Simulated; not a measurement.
# NaBI radical: an energy map over bond length Na1–B2 and bond length B2–I3

Aim: map the energy of BINa, SMILES [Na][B]I, spin multiplicity 2 over two coordinates, and find its wells, ridges and stiffness.

Computed with an electronic-structure code. Level: UKS PBE0-D4/def2-TZVP.

### Step 1. Starting geometry

SMILES `[Na][B]I`, 3 atoms, charge 0, spin multiplicity 2.

Atoms are counted from 1 here; the program's logs count them from 0.

Bond lengths: Na1–B2 2.511 Å, B2–I3 2.160 Å. Angles: Na1–B2–I3 131.6°.

Geometry (Å):

```xyz
3
charge 0, multiplicity 2
Na    0.0448    2.3189    0.3376
B     0.5906   -0.1273    0.1908
I    -0.5818   -1.8220   -0.4582
```

### Step 2. The minimum at this level

Contents of input.yaml:

```yaml
crystal:
  periodic: [false, false, false]
  atoms:
    - { symbol: Na, position_ang: [0.04481, 2.318945, 0.337581] }
    - { symbol: B, position_ang: [0.590583, -0.127327, 0.190785] }
    - { symbol: I, position_ang: [-0.581793, -1.822028, -0.458166] }
magnetization:
  spin_polarized: true
  initial_magnetization: 1
basis:
  gaussian: { orbitals: def2-TZVP }
hamiltonian:
  xc: pbe0
  dispersion: d4
output:
  forces: true
relax:
  f_tol: 0.003
  max_steps: 120
```

Command:

```bash
dft run input.yaml --threads 1 --pin off --max-ram 2560MiB --backend cpu --events-out ev --progress --plain --runs-dir out
```

What it wrote:

```text
Warning: RAYON_NUM_THREADS=1 ignored (pool sized by the plan → 1); use --threads N
The last accepted step is kept in <dir> (removed where the run ends without a failure and the disk answers)
Engine: dft, aarch64-unknown-linux-gnu
Functional definition: PBE0
  parameter a = 0.25
  parameter kappa = 0.804
  parameter beta = 0.06672455060314922
  exchange = (1 - a)*pbe_x(kappa = kappa, mu = beta*pi^2/3) + a*exact_x
  correlation = pbe_c(beta = beta)
873 factors; their error is unknown
mean field evaluation 1: about -13185.8308 eV, gradient 1.7e1 eV
mean field evaluation 2: about -13180.0370 eV, gradient 3.1e1 eV
mean field evaluation 4: about -13187.9228 eV, gradient 1.5e0 eV
mean field evaluation 8: about -13188.2486 eV, gradient 5.0e-1 eV
mean field evaluation 16: about -13188.2492 eV, gradient 5.3e-4 eV
mean field evaluation 32: about -13188.0114 eV, gradient 2.0e0 eV
mean field -13188.24916250 eV, -484.6592174055 hartree, gradient 8.6e-6 eV, S^2 0.759549; 2 other end points of the search recorded, 0 dependent functions left out
the calculation of the forces begins
reference -13188.24919360 eV, -484.6592185484 hartree; 21, 20 occupied and 92, 93 virtual orbitals, 873 factors
relax step   1: F+E_penalty+E_count = -13188.30783468 eV  Δ(F+E_penalty+E_count) = +0.000e0 eV  max|allowed force component| = 9.993e-2 eV/Å  Δτ_max = 0.0000 Å  (81 SCF iters, accepted)
these checks for a lower state are left out or cut short: starts, cluster_reference, orbital_swaps, neighbouring_geometries, increment
873 factors; their error is unknown
mean field -13188.25189995 eV, -484.6593180049 hartree, gradient 4.0e-6 eV, S^2 0.759220; 0 other end points of the search recorded, 0 dependent functions left out
the calculation of the forces begins
reference -13188.25193105 eV, -484.6593191478 hartree; 21, 20 occupied and 92, 93 virtual orbitals, 873 factors
relax step   2: F+E_penalty+E_count = -13188.31052889 eV  Δ(F+E_penalty+E_count) = -2.694e-3 eV  max|allowed force component| = 1.851e-2 eV/Å  Δτ_max = 0.0271 Å  (60 SCF iters, accepted)
these checks for a lower state are left out or cut short: starts, cluster_reference, orbital_swaps, neighbouring_geometries, increment
873 factors; their error is unknown
mean field -13188.25253198 eV, -484.6593412316 hartree, gradient 1.7e-5 eV, S^2 0.759136; 0 other end points of the search recorded, 0 dependent functions left out
the calculation of the forces begins
reference -13188.25256321 eV, -484.6593423792 hartree; 21, 20 occupied and 92, 93 virtual orbitals, 873 factors
relax step   3: F+E_penalty+E_count = -13188.31108272 eV  Δ(F+E_penalty+E_count) = -5.538e-4 eV  max|allowed force component| = 1.341e-2 eV/Å  Δτ_max = 0.0185 Å  (57 SCF iters, accepted)
these checks for a lower state are left out or cut short: starts, cluster_reference, orbital_swaps, neighbouring_geometries, increment
873 factors; their error is unknown
mean field evaluation 64: about -13188.2528 eV, gradient 1.3e-3 eV
mean field -13188.25277885 eV, -484.6593503040 hartree, gradient 1.6e-5 eV, S^2 0.759034; 0 other end points of the search recorded, 0 dependent functions left out
the calculation of the forces begins
reference -13188.25281020 eV, -484.6593514561 hartree; 21, 20 occupied and 92, 93 virtual orbitals, 873 factors
relax step   4: F+E_penalty+E_count = -13188.31125711 eV  Δ(F+E_penalty+E_count) = -1.744e-4 eV  max|allowed force component| = 3.087e-3 eV/Å  Δτ_max = 0.0183 Å  (57 SCF iters, accepted)
these checks for a lower state are left out or cut short: starts, cluster_reference, orbital_swaps, neighbouring_geometries, increment
873 factors; their error is unknown
mean field -13188.25278327 eV, -484.6593504663 hartree, gradient 1.7e-5 eV, S^2 0.759027; 0 other end points of the search recorded, 0 dependent functions left out
the calculation of the forces begins
reference -13188.25281462 eV, -484.6593516184 hartree; 21, 20 occupied and 92, 93 virtual orbitals, 873 factors
relax step   5: F+E_penalty+E_count = -13188.31125779 eV  Δ(F+E_penalty+E_count) = -6.739e-7 eV  max|allowed force component| = 4.234e-4 eV/Å  Δτ_max = 0.0006 Å  (58 SCF iters, accepted)
873 factors; their error is unknown
mean field evaluation 96: about -13187.9474 eV, gradient 2.3e-1 eV
mean field evaluation 128: about -13188.2528 eV, gradient 1.7e-5 eV
mean field -13188.25278327 eV, -484.6593504663 hartree, gradient 1.7e-5 eV, S^2 0.759027; 5 other end points of the search recorded, 0 dependent functions left out
the calculation of the forces begins
reference -13188.25281462 eV, -484.6593516184 hartree; 21, 20 occupied and 92, 93 virtual orbitals, 873 factors
Total energy: -13188.31128914 eV, -484.6615005175 hartree
Atom 0 at     0.066690     2.308786     0.343894 Å, force    -0.000046     0.000185     0.000010 eV/Å
Atom 1 at     0.547819    -0.107238     0.178479 Å, force    -0.000096    -0.000423    -0.000092 eV/Å
Atom 2 at    -0.560909    -1.831958    -0.452173 Å, force     0.000141     0.000239     0.000083 eV/Å
Dipole moment:    -0.095041     1.375991     0.157380 e Å
```

Run time: 82 s. Hardware: 1 thread of Arm Neoverse V2, shared host; peak memory 0.36 GiB.

Along the way:

| step | energy from step 1 (eV) | largest force component (eV/Å) |
| --- | --- | --- |
| 1 | 0.0000 | 0.0999 |
| 2 | -0.0027 | 0.0185 |
| 3 | -0.0032 | 0.0134 |
| 4 | -0.0034 | 0.0031 |
| 5 | -0.0034 | 0.0004 |

Close pairs (by a distance rule), those that changed most:

| bond | before (Å) | after (Å) | change (Å) |
| --- | --- | --- | --- |
| Na1–B2 | 2.511 | 2.469 | -0.042 |
| B2–I3 | 2.160 | 2.145 | -0.015 |

### Step 3. Plan of the scan

- bond length Na1–B2: 9 values from 2.123 to 3.457 Å
- bond length B2–I3: 9 values from 1.845 to 3.003 Å

Nothing else is relaxed (all other coordinates rigid). Energies count from the relaxed molecule at the same level.

Of the runs on the grid, 3 are shown in the steps below; the others differ only in the two coordinates.

### Step 4. Grid point bond length Na1–B2 = 2.457 Å, bond length B2–I3 = 1.990 Å

Contents of input.yaml:

```yaml
crystal:
  periodic: [false, false, false]
  atoms:
    - { symbol: Na, position_ang: [0.06669, 2.308786, 0.343894] }
    - { symbol: B, position_ang: [0.545479, -0.095484, 0.179283] }
    - { symbol: I, position_ang: [-0.483061, -1.695464, -0.405756] }
magnetization:
  spin_polarized: true
  initial_magnetization: 1
basis:
  gaussian: { orbitals: def2-TZVP }
hamiltonian:
  xc: pbe0
  dispersion: d4
output:
  forces: true
```

Command:

```bash
dft run input.yaml --threads 1 --pin off --max-ram 2560MiB --backend cpu --events-out ev --progress --plain --runs-dir out
```

What it wrote:

```text
Warning: RAYON_NUM_THREADS=1 ignored (pool sized by the plan → 1); use --threads N
[... 7 set-up lines as earlier in the session ...]
873 factors; their error is unknown
mean field evaluation 1: about -13184.3181 eV, gradient 2.3e1 eV
mean field evaluation 2: about -13173.1297 eV, gradient 4.2e1 eV
mean field evaluation 4: about -13187.7287 eV, gradient 2.5e0 eV
mean field evaluation 8: about -13187.7756 eV, gradient 1.7e-1 eV
mean field evaluation 16: about -13188.0790 eV, gradient 6.4e-4 eV
mean field evaluation 32: about -13187.8656 eV, gradient 2.6e0 eV
mean field -13188.07897922 eV, -484.6529632854 hartree, gradient 1.3e-6 eV, S^2 0.759838; 4 other end points of the search recorded, 0 dependent functions left out
the calculation of the forces begins
reference -13188.07901096 eV, -484.6529644517 hartree; 21, 20 occupied and 92, 93 virtual orbitals, 873 factors
Total energy: -13188.13795785 eV, -484.6551307098 hartree
Atom 0 at     0.066690     2.308786     0.343894 Å, force     0.036962     0.044754     0.019256 eV/Å
Atom 1 at     0.545479    -0.095484     0.179283 Å, force     1.213023     2.006936     0.706621 eV/Å
Atom 2 at    -0.483061    -1.695464    -0.405756 Å, force    -1.249985    -2.051691    -0.725877 eV/Å
Dipole moment:    -0.169601     1.111815     0.094407 e Å
```

Run time: 12 s. Hardware: 1 thread of Arm Neoverse V2, shared host; peak memory 0.27 GiB.

On the map this point reads 17 kJ/mol.

### Step 5. The run at bond length Na1–B2 = 2.623 Å, bond length B2–I3 = 2.424 Å

Contents of input.yaml:

```yaml
crystal:
  periodic: [false, false, false]
  atoms:
    - { symbol: Na, position_ang: [0.06669, 2.308786, 0.343894] }
    - { symbol: B, position_ang: [0.577827, -0.257921, 0.168162] }
    - { symbol: I, position_ang: [-0.675028, -2.206841, -0.544469] }
magnetization:
  spin_polarized: true
  initial_magnetization: 1
basis:
  gaussian: { orbitals: def2-TZVP }
hamiltonian:
  xc: pbe0
  dispersion: d4
output:
  forces: true
```

Command:

```bash
dft run input.yaml --threads 1 --pin off --max-ram 2560MiB --backend cpu --events-out ev --progress --plain --runs-dir out
```

What it wrote:

```text
Warning: RAYON_NUM_THREADS=1 ignored (pool sized by the plan → 1); use --threads N
[... 7 set-up lines as earlier in the session ...]
873 factors; their error is unknown
mean field evaluation 1: about -13186.5774 eV, gradient 1.0e1 eV
mean field evaluation 2: about -13184.9801 eV, gradient 1.7e1 eV
mean field evaluation 4: about -13187.6047 eV, gradient 1.3e0 eV
mean field evaluation 8: about -13187.9263 eV, gradient 5.2e-1 eV
mean field evaluation 16: about -13187.9268 eV, gradient 4.9e-4 eV
mean field evaluation 32: about -13187.6911 eV, gradient 2.0e0 eV
mean field -13187.92675643 eV, -484.6473692011 hartree, gradient 4.6e-6 eV, S^2 0.758714; 3 other end points of the search recorded, 0 dependent functions left out
the calculation of the forces begins
reference -13187.92678776 eV, -484.6473703524 hartree; 21, 20 occupied and 92, 93 virtual orbitals, 873 factors
Total energy: -13187.98543166 eV, -484.6495254759 hartree
Atom 0 at     0.066690     2.308786     0.343894 Å, force    -0.012590    -0.335344    -0.050974 eV/Å
Atom 1 at     0.577827    -0.257921     0.168162 Å, force    -0.811364    -1.108989    -0.440257 eV/Å
Atom 2 at    -0.675028    -2.206841    -0.544469 Å, force     0.823953     1.444333     0.491232 eV/Å
Dipole moment:     0.055853     1.842460     0.275364 e Å
```

It took 14 s on 1 thread of Arm Neoverse V2, shared host; peak memory 0.36 GiB.

On the map this point reads 31 kJ/mol.

### Step 6. Point bond length Na1–B2 = 2.457 Å, bond length B2–I3 = 2.134 Å

Contents of input.yaml:

```yaml
crystal:
  periodic: [false, false, false]
  atoms:
    - { symbol: Na, position_ang: [0.06669, 2.308786, 0.343894] }
    - { symbol: B, position_ang: [0.545479, -0.095484, 0.179283] }
    - { symbol: I, position_ang: [-0.557488, -1.811241, -0.448091] }
magnetization:
  spin_polarized: true
  initial_magnetization: 1
basis:
  gaussian: { orbitals: def2-TZVP }
hamiltonian:
  xc: pbe0
  dispersion: d4
output:
  forces: true
```

Command:

```bash
dft run input.yaml --threads 1 --pin off --max-ram 2560MiB --backend cpu --events-out ev --progress --plain --runs-dir out
```

What it wrote:

```text
Warning: RAYON_NUM_THREADS=1 ignored (pool sized by the plan → 1); use --threads N
[... 7 set-up lines as earlier in the session ...]
873 factors; their error is unknown
mean field evaluation 1: about -13185.6318 eV, gradient 1.8e1 eV
mean field evaluation 2: about -13179.1806 eV, gradient 3.3e1 eV
mean field evaluation 4: about -13187.9221 eV, gradient 1.6e0 eV
mean field evaluation 8: about -13188.2512 eV, gradient 5.0e-1 eV
mean field evaluation 16: about -13188.2518 eV, gradient 2.1e-4 eV
mean field evaluation 32: about -13188.0209 eV, gradient 1.9e0 eV
mean field -13188.25179328 eV, -484.6593140850 hartree, gradient 1.0e-5 eV, S^2 0.758982; 5 other end points of the search recorded, 0 dependent functions left out
the calculation of the forces begins
reference -13188.25182465 eV, -484.6593152376 hartree; 21, 20 occupied and 92, 93 virtual orbitals, 873 factors
Total energy: -13188.31034485 eV, -484.6614658152 hartree
Atom 0 at     0.066690     2.308786     0.343894 Å, force    -0.002987     0.039318     0.004401 eV/Å
Atom 1 at     0.545479    -0.095484     0.179283 Å, force     0.064824     0.067431     0.032237 eV/Å
Atom 2 at    -0.557488    -1.811241    -0.448091 Å, force    -0.061837    -0.106749    -0.036638 eV/Å
Dipole moment:    -0.101136     1.358601     0.152816 e Å
```

It took 17 s on 1 thread of Arm Neoverse V2, shared host; peak memory 0.36 GiB.

On the map this point reads 0.09 kJ/mol.

### Step 7. All points together

81 points were computed. Energies in kJ/mol, from the relaxed molecule at the same level:

```csv
"bond length B2–I3 (Å) ↓, bond length Na1–B2 (Å) →",2.123,2.290,2.457,2.623,2.790,2.957,3.123,3.290,3.457
3.003,174,149,141,141,147,153,162,172,182
2.858,146,121,113,114,120,127,136,146,155
2.714,116,92,84,86,92,99,109,119,128
2.569,87,63,56,58,64,71,81,91,101
2.424,59,36,29,31,38,45,55,65,74
2.279,38,15,8,11,18,25,34,45,54
2.134,29,6,0,3,10,17,27,37,46
1.990,46,23,17,20,27,33,43,53,62
1.845,109,86,80,82,89,96,105,115,124
```

The largest force on an atom (eV/Å) at each point:

| bond length B2–I3 (Å) ↓, bond length Na1–B2 (Å) → | 2.123 | 2.290 | 2.457 | 2.623 | 2.790 | 2.957 | 3.123 | 3.290 | 3.457 |
| --- | --- | --- | --- | --- | --- | --- | --- | --- | --- |
| 3.003 | 3.9 | 2.7 | 2.0 | 1.9 | 1.9 | 1.8 | 1.8 | 1.8 | 1.8 |
| 2.858 | 4.0 | 2.8 | 2.1 | 2.0 | 2.0 | 2.0 | 1.9 | 1.9 | 1.9 |
| 2.714 | 4.0 | 2.8 | 2.1 | 2.0 | 2.0 | 2.0 | 2.0 | 2.0 | 2.0 |
| 2.569 | 3.9 | 2.7 | 2.0 | 2.0 | 2.0 | 2.0 | 2.0 | 2.0 | 2.0 |
| 2.424 | 3.7 | 2.4 | 1.8 | 1.7 | 1.7 | 1.7 | 1.7 | 1.7 | 1.7 |
| 2.279 | 3.1 | 1.8 | 1.2 | 1.1 | 1.1 | 1.1 | 1.1 | 1.1 | 1.1 |
| 2.134 | 2.1 | 0.8 | 0.1 | 0.5 | 0.5 | 0.6 | 0.7 | 0.7 | 0.6 |
| 1.990 | 2.5 | 2.5 | 2.5 | 2.8 | 2.8 | 2.9 | 3.0 | 2.9 | 2.9 |
| 1.845 | 6.9 | 6.9 | 6.9 | 7.1 | 7.1 | 7.2 | 7.3 | 7.2 | 7.2 |

### Step 8. Results

| quantity | value |
| --- | --- |
| lowest point | bond length Na1–B2 = 2.457 Å, bond length B2–I3 = 2.134 Å, 0.09 kJ/mol |
| highest computed point | bond length Na1–B2 = 3.457 Å, bond length B2–I3 = 3.003 Å, 182 kJ/mol above the lowest |
| largest force on an atom (eV/Å) | 0.1 at bond length Na1–B2 = 2.457 Å, bond length B2–I3 = 2.134 Å to 7.3 at bond length Na1–B2 = 3.123 Å, bond length B2–I3 = 1.845 Å; 0.1 at the lowest point |
| time for the whole task | 22 min on 1 thread, shared host |

In words: The lowest computed point is at bond length Na1–B2 = 2.457 Å, bond length B2–I3 = 2.134 Å, 0.09 kJ/mol from the relaxed molecule at the same level. The grid shows no well of another kind. The highest computed point, bond length Na1–B2 = 3.457 Å, bond length B2–I3 = 3.003 Å, lies 182 kJ/mol above the lowest. Round the minimum the two coordinates are nearly uncoupled.
